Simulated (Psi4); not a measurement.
# C4H6F8O3Ru (SMILES [OH2]->[Ru]12(<-[OH2])(<-[OH2])(<-[C](F)(F)=[C]->1(F)F)<-[C](F)(F)=[C]->2(F)F): N12-SX/STO-3G, part 2 of 2

Psi4 1.11. Earlier steps stand in the parts before.

### 3 The distorted shape, same level

job.in reads:

```
memory 3300 mb

molecule m {
  0 1
  Ru
  O 1 R2
  H 2 R3 1 A3
  H 2 R4 3 A4 1 D4
  O 1 R5 3 A5 2 D5
  H 5 R6 1 A6 3 D6
  H 5 R7 6 A7 1 D7
  O 1 R8 5 A8 7 D8
  H 8 R9 1 A9 5 D9
  H 8 R10 9 A10 1 D10
  C 1 R11 5 A11 7 D11
  F 11 R12 1 A12 5 D12
  F 11 R13 12 A13 4 D13
  C 11 R14 13 A14 12 D14
  F 14 R15 11 A15 13 D15
  F 14 R16 15 A16 11 D16
  C 1 R17 14 A17 16 D17
  F 17 R18 1 A18 14 D18
  F 17 R19 18 A19 1 D19
  C 17 R20 18 A20 19 D20
  F 20 R21 17 A21 18 D21
  F 20 R22 21 A22 6 D22

  R2 = 2.259681
  R3 = 0.96933
  A3 = 111.30655
  R4 = 0.969203
  A4 = 106.76888
  D4 = 121.69184
  R5 = 2.215293
  A5 = 161.90888
  D5 = 174.45578
  R6 = 0.967767
  A6 = 113.17404
  D6 = -52.8583
  R7 = 0.967746
  A7 = 108.57057
  D7 = 126.41468
  R8 = 2.400911
  A8 = 88.97243
  D8 = -61.08881
  R9 = 0.963771
  A9 = 105.85347
  D9 = -123.16405
  R10 = 0.963788
  A10 = 107.34706
  D10 = 112.76414
  R11 = 2.002782
  A11 = 91.06896
  D11 = 70.79526
  R12 = 1.361972
  A12 = 115.27656
  D12 = 159.93822
  R13 = 1.342063
  A13 = 109.76238
  D13 = 167.63355
  R14 = 1.435887
  A14 = 120.81971
  D14 = -142.49445
  R15 = 1.37233
  A15 = 117.74668
  D15 = 134.4154
  R16 = 1.368235
  A16 = 108.31467
  D16 = 137.5142
  R17 = 2.002642
  A17 = 138.26302
  D17 = -111.00636
  R18 = 1.342282
  A18 = 119.47833
  D18 = 65.04945
  R19 = 1.36186
  A19 = 109.76037
  D19 = 136.47096
  R20 = 1.436012
  A20 = 120.78464
  D20 = 142.47921
  R21 = 1.368467
  A21 = 118.19389
  D21 = -1.12432
  R22 = 1.2349
  A22 = 108.31783
  D22 = -153.58371
  no_reorient
  no_com
}

set {
  basis STO-3G
  reference rks
  scf_type pk
}

result, w = energy("n12-sx", return_wfn=True)
oeprop(w, "DIPOLE", "LOWDIN_CHARGES", "QUADRUPOLE", "WIBERG_LOWDIN_INDICES", "MAYER_INDICES")
print_variables()
```

The run is started by

```bash
psi4 -n 1 job.in job.out
```

job.out:

```text
Psi4 1.11 release

   => Loading Basis Set <=

    Name: STO-3G
    Role: ORBITAL
    Keyword: BASIS

         ---------------------------------------------------------
                                   SCF
                              RKS Reference
                        1 Threads,   3147 MiB Core
         ---------------------------------------------------------

  ==> Geometry <==

    Molecular point group: c1
    Full point group: C1

    Geometry (in Angstrom), charge = 0, multiplicity = 1:

       Center              X                  Y                   Z               Mass
    ------------   -----------------  -----------------  -----------------  -----------------
         RU           0.275652176382     0.160993823815    -0.004395281714   101.904344100000
         O            0.275652176382     0.160993823815     2.255285718286    15.994914619570
         H            0.275652176382    -0.742082174997     2.607499274627     1.007825032230
[... 18 lines of this table left out ...]
         F            1.951613897839    -1.864242153856     0.986451735743    18.998403162730

  Running in c1 symmetry.

  Rotational constants: A =      0.02021  B =      0.01340  C =      0.01246 [cm^-1]
  Rotational constants: A =    605.97138  B =    401.83173  C =    373.64119 [MHz]
  Nuclear repulsion = 2411.364967491160769

  Charge       = 0
  Multiplicity = 1
  Electrons    = 170
  Nalpha       = 85
  Nbeta        = 85

  ==> Algorithm <==

  SCF Algorithm Type is PK.
  DIIS enabled.
  MOM disabled.
  Fractional occupation disabled.
  Guess Type is SAD.
  Energy threshold   = 1.00e-06
  Density threshold  = 1.00e-06
  Integral threshold = 1.00e-12

  ==> Primary Basis <==

  Basis Set: STO-3G
    Blend: STO-3G
    Number of shells: 62
    Number of basis functions: 108
    Number of Cartesian functions: 110
    Spherical Harmonics?: true
    Max angular momentum: 2

  ==> DFT Potential <==

   => LibXC <=

    Version 7.1.2

   => Composite Functional: N12-SX <=

   N12-SX Hybrid nonseparable GGA Exchange-Correlation Functional

    Deriv               =              1
    GGA                 =           TRUE
    Meta                =          FALSE

    Exchange Hybrid     =           TRUE
    MP2 Hybrid          =          FALSE

   => Exchange Functionals <=

    1.0000   XC_HYB_GGA_X_N12_SX [omega = 0.1100]

   => Exact (HF) Exchange <=

    -0.2500            HF,LR [omega = 0.1100]
    0.2500               HF

   => Correlation Functionals <=

    1.0000   XC_GGA_C_N12_SX

   => LibXC Density Thresholds  <==

    XC_GGA_C_N12_SX:  1.00E-14
    XC_HYB_GGA_X_N12_SX:  1.00E-14

   => Molecular Quadrature <=

    Radial Scheme          =       TREUTLER
    Pruning Scheme         =           NONE
    Nuclear Scheme         =       TREUTLER

    Blocking Scheme        =         OCTREE
    BS radius alpha        =              1
    Pruning alpha          =              1
    Radial Points          =             75
    Spherical Points       =            302
    Total Points           =         458522
    Total Blocks           =           3389
    Max Points             =            256
    Max Functions          =             96
    Weights Tolerance      =       1.00E-15

  ==> Integral Setup <==

  Using in-core PK algorithm.
   Calculation information:
      Number of atoms:                  22
      Number of AO shells:              62
      Number of primitives:            186
      Number of atomic orbitals:       110
      Number of basis functions:       108

      Integral cutoff                 1.00e-12
      Number of threads:                 1

  Performing in-core PK
  Using 51976323 doubles for integral storage.
  We computed 1121942 shell quartets total.
  Whereas there are 1908081 unique shell quartets.

  Computing range-separated integrals for PK
  We computed 1121942 wK shell quartets total.
  Whereas there are 1908081 wK unique shell quartets.

  ==> DiskJK: Disk-Based J/K Matrices <==

    J tasked:                  Yes
    K tasked:                  Yes
    wK tasked:                 Yes
    Omega:               1.100E-01
    Memory [MiB]:             1478
    Schwarz Cutoff:          1E-12

  Cached 100.0% of DFT collocation blocks in 0.861 [GiB].

  Minimum eigenvalue in the overlap matrix is 1.4876847962E-01.
  Reciprocal condition number of the overlap matrix is 5.7896472282E-02.
    Using symmetric orthogonalization.

  ==> Pre-Iterations <==

  SCF Guess: Superposition of Atomic Densities via on-the-fly atomic UHF (no occupation information).

   -------------------------
    Irrep   Nso     Nmo
   -------------------------
     A        108     108
   -------------------------
    Total     108     108
   -------------------------

  ==> Iterations <==

                        Total Energy        Delta E     RMS |[F,P]|

   @RKS iter SAD: -5553.20277659829480   -5.55320e+03   0.00000e+00
   @RKS iter   1: -5553.66307043688994   -4.60294e-01   1.51574e-02 ADIIS/DIIS
   @RKS iter   2: -5537.70303652967505    1.59600e+01   4.04815e-02 ADIIS/DIIS
   @RKS iter   3: -5550.02875500556183   -1.23257e+01   2.50302e-02 ADIIS/DIIS
   @RKS iter   4: -5555.91878910916421   -5.89003e+00   1.11811e-02 ADIIS/DIIS
   @RKS iter   5: -5556.82913853814534   -9.10349e-01   4.24593e-03 ADIIS/DIIS
   @RKS iter   6: -5556.90178038428257   -7.26418e-02   2.82051e-03 ADIIS/DIIS
   @RKS iter   7: -5556.93321289704454   -3.14325e-02   1.85754e-03 ADIIS/DIIS
   @RKS iter   8: -5556.95482134070880   -2.16084e-02   8.15402e-04 ADIIS/DIIS
   @RKS iter   9: -5556.95971037590698   -4.88904e-03   1.12858e-04 ADIIS/DIIS
   @RKS iter  10: -5556.95981799848778   -1.07623e-04   3.78831e-05 DIIS
   @RKS iter  11: -5556.95982826351064   -1.02650e-05   9.83899e-06 DIIS
   @RKS iter  12: -5556.95982906453264   -8.01022e-07   2.66084e-06 DIIS
   @RKS iter  13: -5556.95982912497948   -6.04468e-08   4.36642e-07 DIIS
  Energy and wave function converged.

  ==> Post-Iterations <==

   Electrons on quadrature grid:
      Ntotal   =  169.9999626118 ; deviation = -3.739e-05

    Orbital Energies [Eh]
    ---------------------

    Doubly Occupied:

       1A   -779.141837     2A   -108.388733     3A   -102.269449
       4A   -102.268919     5A   -102.265600     6A    -24.442348
       7A    -24.399653     8A    -24.397581     9A    -24.397351
[... 24 lines of this table left out ...]
      82A     -0.043497    83A     -0.020760    84A     -0.018372
      85A     -0.003159

    Virtual:

      86A      0.140068    87A      0.154157    88A      0.209876
      89A      0.265148    90A      0.274469    91A      0.286909
      92A      0.312777    93A      0.345555    94A      0.374907
[... 4 lines of this table left out ...]
     107A      0.619848   108A      0.635208

    Final Occupation by Irrep:
              A
    DOCC [    85 ]
    NA   [    85 ]
    NB   [    85 ]

  @RKS Final Energy: -5556.95982912497948

   => Energetics <=

    Nuclear Repulsion Energy =           2411.3649674911607690
    One-Electron Energy =              -12529.2808080706636247
    Two-Electron Energy =                4758.3022520575832459
    DFT Exchange-Correlation Energy =    -197.3462406030606644
    Empirical Dispersion Energy =           0.0000000000000000
    VV10 Nonlocal Energy =                  0.0000000000000000
    Total Energy =                      -5556.9598291249794784

Computation Completed

Properties will be evaluated at   0.000000,   0.000000,   0.000000 [a0]

Properties computed using the SCF density matrix

 Multipole Moments:

 ------------------------------------------------------------------------------------
     Multipole            Electronic (a.u.)      Nuclear  (a.u.)        Total (a.u.)
 ------------------------------------------------------------------------------------

 L = 1.  Multiply by 2.5417464519 to convert [e a0] to [Debye]
 Dipole X            :         -3.3912835            5.6431266            2.2518431
 Dipole Y            :         -2.2037779            3.3796065            1.1758286
 Dipole Z            :         -0.5097561            1.1921979            0.6824417
 Magnitude           :                                                    2.6304176

 ------------------------------------------------------------------------------------

	total time  =         29 seconds =       0.48 minutes

Properties will be evaluated at   0.000000,   0.000000,   0.000000 [a0]
OEProp: No title given, name of density matrix used for the following properties is 'SCF density'

 Multipole Moments:

 ------------------------------------------------------------------------------------
     Multipole            Electronic (a.u.)      Nuclear  (a.u.)        Total (a.u.)
 ------------------------------------------------------------------------------------

 L = 1.  Multiply by 2.5417464519 to convert [e a0] to [Debye]
 Dipole X            :         -3.3912835            5.6431266            2.2518431
 Dipole Y            :         -2.2037779            3.3796065            1.1758286
 Dipole Z            :         -0.5097561            1.1921979            0.6824417
 Magnitude           :                                                    2.6304176

 L = 2.  Multiply by 1.3450342976 to convert [e a0^2] to [Debye ang]
 Quadrupole XX       :      -1077.1336130         1010.7389379          -66.3946750
 Quadrupole XY       :        307.8286826         -301.6172623            6.2114202
 Quadrupole XZ       :         17.1895828          -18.6375164           -1.4479336
[... 5 lines of this table left out ...]
 Traceless ZZ        :        334.2707045         -323.6189019           10.6518026

 ------------------------------------------------------------------------------------
  Lowdin Charges: (a.u.)
   Center  Symbol    Alpha    Beta     Spin     Total
       1    RU    22.04948 22.04948  0.00000 -0.09895
       2     O     4.06198  4.06198  0.00000 -0.12396
       3     H     0.39761  0.39761  0.00000  0.20478
[... 18 lines of this table left out ...]
      22     F     4.53721  4.53721  0.00000 -0.07443

  Total alpha = 85.00000, Total beta = 85.00000, Total charge = -0.00000

  Mayer Bond Indices:

  Irrep: 1 Size: 22 x 22

                 1                   2                   3                   4                   5

    1     0.00000000000000     0.42899305469656     0.00508075526269     0.00529599941049     0.43390183210972
    2     0.42899305469656     0.00000000000000     0.89435788373243     0.89178035247244     0.00088561587134
    3     0.00508075526269     0.89435788373243     0.00000000000000     0.01074026834679     0.00007447751379
[... 18 lines of this table left out ...]
   22     0.08600987361533     0.00453573011236     0.00364163769352     0.00036853274434     0.00013143368197

                 6                   7                   8                   9                  10

    1     0.00710293856184     0.00716655589798     0.36273308982785     0.00369835946019     0.00387578268927
    2     0.00008183058615     0.00008346822193     0.00626095592415    -0.00008384588809    -0.00007852964124
    3     0.00001659128873     0.00000027437991     0.00022837181923    -0.00000553558795    -0.00000863380405
[... 18 lines of this table left out ...]
   22     0.00017108298031     0.00000333920749     0.00153192736041     0.00041297438760    -0.00000477300073

                11                  12                  13                  14                  15

    1     0.76750505472649     0.10855640285559     0.10301482019808     0.75856938369186     0.08806581619256
    2    -0.00035267427780     0.00856181351621     0.00023858382503    -0.00118284318045     0.00532942287850
    3    -0.00031346684073     0.00069308418240     0.00002848798190     0.00066543110656     0.00052929018574
[... 18 lines of this table left out ...]
   22     0.00070991791853     0.00065468960255     0.00016688992690     0.00183713709540     0.00204962438614

                16                  17                  18                  19                  20

    1     0.08478580725206     0.76554008415195     0.10134849500655     0.10814157307707     0.73624049656137
    2     0.00004610314365    -0.00050227420830     0.00023721721949     0.00889678283279    -0.00147416607507
    3    -0.00000556056613    -0.00021118502553     0.00023038051677     0.01190290295283     0.00000626112360
[... 18 lines of this table left out ...]
   22     0.00035861020999     0.05601793417435     0.00979581554381     0.00452722583439     0.98434962104165

                21                  22

    1     0.08928078823063     0.08600987361533
    2     0.00006527124750     0.00453573011236
    3     0.00014099155478     0.00364163769352
[... 18 lines of this table left out ...]
   22     0.08416844052752     0.00000000000000

  Atomic Valences:

 #  #
 Irrep: 1
      1:    5.054906963476121
      2:    2.246679753009590
      3:    0.927792707817284
      4:    0.926035076344448
      5:    2.251345504782338
      6:    0.927376879498633
      7:    0.927555420459076
      8:    2.215787761233524
      9:    0.931461612178586
     10:    0.929993466470064
     11:    3.764538564526442
     12:    1.200308647196172
     13:    1.219950498409588
     14:    3.727992959458765
     15:    1.166606720696582
     16:    1.176196725227022
     17:    3.760796629148767
     18:    1.216562285969544
     19:    1.198398564191937
     20:    3.717351794715020
     21:    1.160789631564053
     22:    1.241437665043814

  Wiberg Bond Indices using Orthogonal Lowdin Orbitals:

  Irrep: 1 Size: 22 x 22

                 1                   2                   3                   4                   5

    1     0.00000000000000     0.49612356863947     0.00311905723797     0.00323310313826     0.51194730940375
    2     0.49612356863947     0.00000000000000     0.93775318430773     0.93592701491726     0.00100033962788
    3     0.00311905723797     0.93775318430773     0.00000000000000     0.00065246064271     0.00029561608948
[... 18 lines of this table left out ...]
   22     0.09714595004842     0.00678246030289     0.00307974130595     0.00024343711685     0.00035396164591

                 6                   7                   8                   9                  10

    1     0.00416498923851     0.00423491021130     0.41515136244024     0.00247679374396     0.00256554728092
    2     0.00031886217980     0.00032563568699     0.00923541558866     0.00010030536182     0.00009779674346
    3     0.00000451028226     0.00000339506375     0.00020171936145     0.00001622271589     0.00000589072738
[... 18 lines of this table left out ...]
   22     0.00011165811263     0.00001447143520     0.00212283660408     0.00033332092194     0.00001565170286

                11                  12                  13                  14                  15

    1     0.87680418779420     0.11628787628673     0.11179724782106     0.86748481325165     0.09544513582922
    2     0.00343418516597     0.01189876684336     0.00054566897036     0.00205708465240     0.00774876321221
    3     0.00002145287990     0.00044994997679     0.00002816521911     0.00056831737243     0.00034711226693
[... 18 lines of this table left out ...]
   22     0.00091896354429     0.00068289456706     0.00020333265269     0.00292250531834     0.00218675321140

                16                  17                  18                  19                  20

    1     0.09222635579153     0.87454459556728     0.11012917149903     0.11576405212250     0.84634071348651
    2     0.00018635468629     0.00337756833613     0.00052724964098     0.01232508407277     0.00172683109625
    3     0.00000722798952     0.00020916445905     0.00015812128024     0.01044981725832     0.00058287724657
[... 18 lines of this table left out ...]
   22     0.00037573001618     0.05504326808322     0.00945721883053     0.00562137498795     1.00814003787740

                21                  22

    1     0.09644940464129     0.09714595004842
    2     0.00023560291211     0.00678246030289
    3     0.00011123438360     0.00307974130595
[... 18 lines of this table left out ...]
   22     0.08876261595406     0.00000000000000

  Atomic Valences:

 #  #
 Irrep: 1
      1:    5.743436145473805
      2:    2.431727742944796
      3:    0.958065238067030
      4:    0.956940160976433
      5:    2.448444989746806
      6:    0.957836372170563
      7:    0.957929925326535
      8:    2.372250124870782
      9:    0.961119036912820
     10:    0.960192073363941
     11:    3.862666819598394
     12:    1.223174547473392
     13:    1.242936858957645
     14:    3.827149637679765
     15:    1.187333177133177
     16:    1.197637356842842
     17:    3.857733895595938
     18:    1.239396140061059
     19:    1.221485645027066
     20:    3.826992992782249
     21:    1.179404750295103
     22:    1.284518184239879

  Variable Map:
  ----------------------------------------------------------------------------
  "CURRENT ENERGY"              =>   -5556.959829124979
  "CURRENT REFERENCE ENERGY"    =>   -5556.959829124979
  "DD SOLVATION ENERGY"         =>       0.000000000000
  "DFT FUNCTIONAL TOTAL ENERGY" =>   -5556.959829124979
  "DFT TOTAL ENERGY"            =>   -5556.959829124979
  "DFT VV10 ENERGY"             =>       0.000000000000
  "DFT XC ENERGY"               =>    -197.346240603061
  "GRID ELECTRONS ALPHA"        =>      84.999981305911
  "GRID ELECTRONS BETA"         =>      84.999981305911
  "GRID ELECTRONS TOTAL"        =>     169.999962611822
  "NUCLEAR REPULSION ENERGY"    =>    2411.364967491161
  "ONE-ELECTRON ENERGY"         =>  -12529.280808070664
  "PCM POLARIZATION ENERGY"     =>       0.000000000000
  "PE ENERGY"                   =>       0.000000000000
  "SCF ITERATION ENERGY"        =>   -5556.959829124979
  "SCF ITERATIONS"              =>      13.000000000000
  "SCF TOTAL ENERGY"            =>   -5556.959829124979
  "TWO-ELECTRON ENERGY"         =>    4758.302252057583
  "XC GRID RADIAL POINTS"       =>      75.000000000000
  "XC GRID SPHERICAL POINTS"    =>     302.000000000000
  "XC GRID TOTAL POINTS"        =>  458522.000000000000

  Array Variable Map:
  ----------------------------------------------------------------------------
  "CURRENT DIPOLE"              =>       2.251843108820 ... 0.682441749207 1 by 3
  "DIPOLE"                      =>       2.251843108820 ... 0.682441749207 1 by 3
  "QUADRUPOLE"                  =>     -66.394675027918 ... -54.087329406710 1 by 6
  "SCF DIPOLE"                  =>       2.251843108820 ... 0.682441749207 1 by 3
  "SCF TOTAL ENERGIES"          =>   -5553.202776598295 ... -5556.959829124979 1 by 14

    Psi4 run time: 0:00:29.10
```

It took 30 s on 1 thread of Intel Xeon Platinum 8488C (Sapphire Rapids), shared host; peak memory 1.5 GiB.

Atomic charges (e):

| atom | Löwdin |
| --- | --- |
| Ru1 | -0.099 |
| O2 | -0.124 |
| H3 | +0.205 |
| H4 | +0.208 |
| O5 | -0.106 |
| H6 | +0.205 |
| H7 | +0.205 |
| O8 | -0.137 |
| H9 | +0.197 |
| H10 | +0.200 |
| C11 | +0.023 |
| F12 | -0.099 |
| F13 | -0.077 |
| C14 | -0.018 |
| F15 | -0.112 |
| F16 | -0.107 |
| C17 | +0.013 |
| F18 | -0.079 |
| F19 | -0.100 |
| C20 | -0.002 |
| F21 | -0.122 |
| F22 | -0.074 |

### 4 Summary of results

The summary covers parts 1 to 2.

At N12-SX/STO-3G:

```
                                                           quantity           value
                                          first shape: total energy  -5556.99820 Eh
                                         first shape: dipole moment          6.40 D
                                           first shape: HOMO energy        -0.22 eV
                                           first shape: LUMO energy         3.73 eV
                                         first shape: HOMO–LUMO gap         3.95 eV
                                      distorted shape: total energy  -5556.95983 Eh
                                     distorted shape: dipole moment          6.69 D
                                       distorted shape: HOMO energy        -0.09 eV
                                       distorted shape: LUMO energy         3.81 eV
                                     distorted shape: HOMO–LUMO gap         3.90 eV
energy change with the C20–F22 bond shortened from 1.372 to 1.235 Å        1.044 eV
```

**Reading.** With the C20–F22 bond shortened from 1.372 to 1.235 Å the energy rises by 1.04 eV (101 kJ/mol). The first shape isn't relaxed at this level, so the change isn't measured from a minimum. The minimal basis adds a large error of its own. Relativity is left out (first shape) although the molecule holds a heavy atom. Relativity is left out (distorted shape) although the molecule holds a heavy atom.
